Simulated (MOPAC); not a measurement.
# AM1 run of KCl (SMILES [Cl][K])

What is the vertical ionisation energy of KCl at AM1? 

The calculation is run with MOPAC 23.2.5.

4 further runs of the same task are left out: 4 set aside as unsound or not needed.

### 1 The molecule

The species is KCl (2 atoms), meant as a singlet with charge 0. As SMILES, `[Cl][K]`. The shape was relaxed beforehand at AM1.

Bond lengths: Cl1–K2 2.856 Å.

### 2 Vibrational wavenumbers at AM1

Contents of job.mop:

```
am1 thermo(298,398,100) force threads=1 aux(precision=6)
ClK frequencies
[Cl][K]
Cl 1.157602 1 -0.430260 1 0.707433 1
K -1.158429 1 0.444183 1 -0.715848 1
```

Command:

```console
mopac job.mop
```

job.out:

```text
MOPAC v23.2.5
AM1 CALCULATION RESULTS
[...]
           Empirical Formula: Cl K  =     2 atoms
      MOLECULAR POINT GROUP   :   C*v
[...]
 DIPOLE           X         Y         Z       TOTAL
 POINT-CHG.     9.353     0.000     0.000     9.353
 HYBRID         1.346     0.000     0.000     1.346
 SUM           10.700     0.000     0.000    10.700
          GRADIENT NORM =   0.01148
[...]
          ZERO POINT ENERGY       0.449 KCAL/MOL
[...]
 FREQUENCY           314.02         Cl1 -- K 2        +100.0% (100.0%)    100.0%
[...]
   TEMP. (K)   PARTITION FUNCTION   H.O.F.    ENTHALPY  HEAT CAPACITY ENTROPY
                                   KCAL/MOL   CAL/MOLE    CAL/K/MOL  CAL/K/MOL
 298.00  VIB.     0.1281D+01                   252.5897     1.6466     1.3403
         ROT.     0.1863D+04                   592.1869     1.9872    16.9506
         INT.     0.2387D+04                   844.7766     3.6338    18.2908
         TRA.     0.6223D+27                  1480.4672     4.9680    38.8404
         TOT.                      -46.950    2325.2438     8.6018    57.1312
 298.00  VIB.     0.1281D+01                   252.5897     1.6466     1.3403
         ROT.     0.1863D+04                   592.1869     1.9872    16.9506
[...]
           FORCE CONSTANT IN CARTESIAN COORDINATES (Millidynes/A)
    ATOM   CHEMICAL       X               Y               Z
   NUMBER   SYMBOL  FORCE CONSTANT  FORCE CONSTANT  FORCE CONSTANT
      1      Cl        1.080214        0.001054        0.001054
      2       K        1.080214        0.001053        0.001053
[...]
 * JOB ENDED NORMALLY *
[...]
```

Run time: 0.04 s. Hardware: 1 thread of Arm Neoverse V1, shared host.

### 3 The doublet cation: a single-point energy at AM1

Contents of input.mop:

```
DISP CHARGE=1 UHF 1SCF AM1 AUX(PRECISION=9) THREADS=1
ClK

Cl 1.157602 1 -0.430260 1 0.707433 1
K -1.158429 1 0.444183 1 -0.715848 1
```

Command:

```console
mopac input.mop
```

input.out, shortened:

```text
MOPAC v23.2.5
AM1 CALCULATION RESULTS
[...]
           Empirical Formula: Cl K  =     2 atoms
      MOLECULAR POINT GROUP   :   C*v
[...]
     SCF FIELD WAS ACHIEVED
[...]
                              SUM =        146.31899 KCAL/MOL = FINAL HEAT OF FORMATION
          TOTAL ENERGY            =       -372.30227 EV
          ELECTRONIC ENERGY       =       -406.27681 EV
          CORE-CORE REPULSION     =         33.97454 EV
          COSMO AREA              =        144.56 SQUARE ANGSTROMS
          COSMO VOLUME            =        157.33 CUBIC ANGSTROMS
          IONIZATION POTENTIAL    =         17.307086 EV
          ALPHA SOMO LUMO (EV)    =        -17.977 -4.010
          BETA  SOMO LUMO (EV)    =        -17.307 -8.109
          NO. OF ALPHA ELECTRONS  =          4
          NO. OF BETA  ELECTRONS  =          3
          MOLECULAR WEIGHT        =         74.5513         POINT GROUP:  C*v
[...]
                             CARTESIAN COORDINATES
   1   Cl        1.157602000    -0.430260000     0.707433000
   2    K       -1.158429000     0.444183000    -0.715848000
           Empirical Formula: Cl K  =     2 atoms
      MOLECULAR POINT GROUP   :   C*v
[...]
              NET ATOMIC CHARGES AND DIPOLE CONTRIBUTIONS
  ATOM NO.   TYPE          CHARGE      No. of ELECS.   s-Pop       p-Pop
    1         Cl           0.129661        6.8703     1.98578     4.88456
    2          K           0.870339        0.1297     0.04893     0.08073
 DIPOLE           X         Y         Z       TOTAL
 POINT-CHG.    -3.848     1.453    -2.365     4.744
 HYBRID        -0.551     0.208    -0.339     0.680
 SUM           -4.399     1.661    -2.703     5.424
[...]
                    (S**2)  =    0.750381
[...]
 * JOB ENDED NORMALLY *
[...]
```

Run time: 0.02 s. Hardware: 1 thread of Arm Neoverse V1, shared host.

### 4 What came out

Level: AM1.

| quantity | value |
| --- | --- |
| run 2, AM1: heat of formation | -46.9 kcal/mol |
| run 2, AM1: harmonic wavenumber | 314 cm⁻¹ |
| run 2, AM1: zero-point energy | 1.9 kJ/mol |
| doublet cation: total energy | -13.68186 Eh |
| doublet cation: HOMO energy (over α and β) | -17.31 eV |
| doublet cation: LUMO energy (over α and β) | -8.11 eV |
| doublet cation: heat of formation | 146.3 kcal/mol |
| doublet cation: ⟨S²⟩ | 0.750 |
| vertical ionisation energy (to the doublet cation) | 8.381 eV |

In words: The vertical ionisation energy comes to 8.38 eV (193 kcal/mol). The one mode (run 2, AM1) is real, so the shape is a minimum at this level.
